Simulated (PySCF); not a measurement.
# HSe (SMILES [SeH]) at U-revPBE/cc-pVTZ

Aim: the energy change on altering one bond length of HSe at U-revPBE/cc-pVTZ, from 2 runs. The job is set up through a Python script.

The results are computed with PySCF 2.14.0.

11 further runs of the same task are left out: 1 that didn't finish, 10 set aside as unsound or not needed. Runs told in other sessions of the task aren't counted.

### 1 Starting point

The species is HSe (2 atoms), meant as a doublet with charge 0. SMILES: `[SeH]`. The coordinates come from a PBE0-D4/def2-TZVP relaxation.

Bond lengths: Se1–H2 1.471 Å.

### 2 A single-point energy at U-revPBE/cc-pVTZ

File run.py:

```python
# [SeH]
from pyscf import gto, dft

mol = gto.Mole()
mol.atom = 'Se -0.624700 0.225700 -0.315900; H 0.624700 -0.225700 0.315900'
mol.max_memory = 1860
mol.spin = 1
mol.verbose = 3
mol.charge = 0
mol.basis = 'cc-pvtz'
mol.build()

mf = dft.UKS(mol)
mf.xc = 'revpbe'
mf.grids.level = 5
mf.conv_tol = 1e-10
mf.kernel()
if not mf.converged:
    mf = mf.newton().run(mf.mo_coeff, mf.mo_occ)

e_tot = mf.e_tot
print(f'total energy: {e_tot:.8f} hartree')
```

Launch:

```bash
$ OMP_NUM_THREADS=1 python run.py
```

Standard output:

```text
converged SCF energy = -2401.96144474515  <S^2> = 0.75324619  2S+1 = 2.0032436
total energy: -2401.96144475 hartree
```

Run time: 5.7 s. Hardware: 1 thread of Arm Neoverse V1, shared host; peak memory 0.28 GiB.

### 3 The distorted shape at the same level

File input.py:

```python
from pyscf import gto, dft

molecule = gto.M(
    atom='Se -0.812122 0.293414 -0.410676; H 0.624700 -0.225700 0.315900',
    basis='cc-pvtz',
    max_memory=1860,
    verbose=3,
    charge=0,
    spin=1,
)

mf = dft.UKS(molecule)
mf.xc = 'revpbe'
mf.grids.level = 5
mf.conv_tol = 1e-10
mf.kernel()
if not mf.converged:
    mf = mf.newton().run(mf.mo_coeff, mf.mo_occ)

e_final = mf.e_tot
print('E(%s) = %.9f' % ('REVPBE', e_final))
```

Launch:

```bash
$ OMP_NUM_THREADS=1 python input.py
```

Standard output:

```text
WARN: HOMO -0.245097320598222 >= LUMO -0.245097320598221

converged SCF energy = -2401.95018871851  <S^2> = 0.75393419  2S+1 = 2.0039303
E(REVPBE) = -2401.950188719
```

Wall time 5.7 s (1 thread of Arm Neoverse V1, shared host); peak memory 0.28 GiB.

### 4 Outcome

At U-revPBE/cc-pVTZ:

| quantity | value |
| --- | --- |
| first shape: total energy | -2401.96144 Eh |
| first shape: dipole moment | 0.55 D |
| first shape: HOMO energy (highest over α and β) | -5.77 eV |
| first shape: LUMO energy (lowest over α and β) | -5.43 eV |
| first shape: ⟨S²⟩ | 0.753 |
| distorted shape: total energy | -2401.95019 Eh |
| distorted shape: dipole moment | 0.42 D |
| distorted shape: HOMO energy (highest over α and β) | -5.76 eV |
| distorted shape: LUMO energy (lowest over α and β) | -5.41 eV |
| distorted shape: ⟨S²⟩ | 0.754 |
| energy change with the Se1–H2 bond stretched from 1.471 to 1.692 Å | 0.306 eV |

In words: With the Se1–H2 bond stretched from 1.471 to 1.692 Å the energy rises by 0.31 eV (29.6 kJ/mol). The first shape isn't relaxed at this level, so the change isn't measured from a minimum.
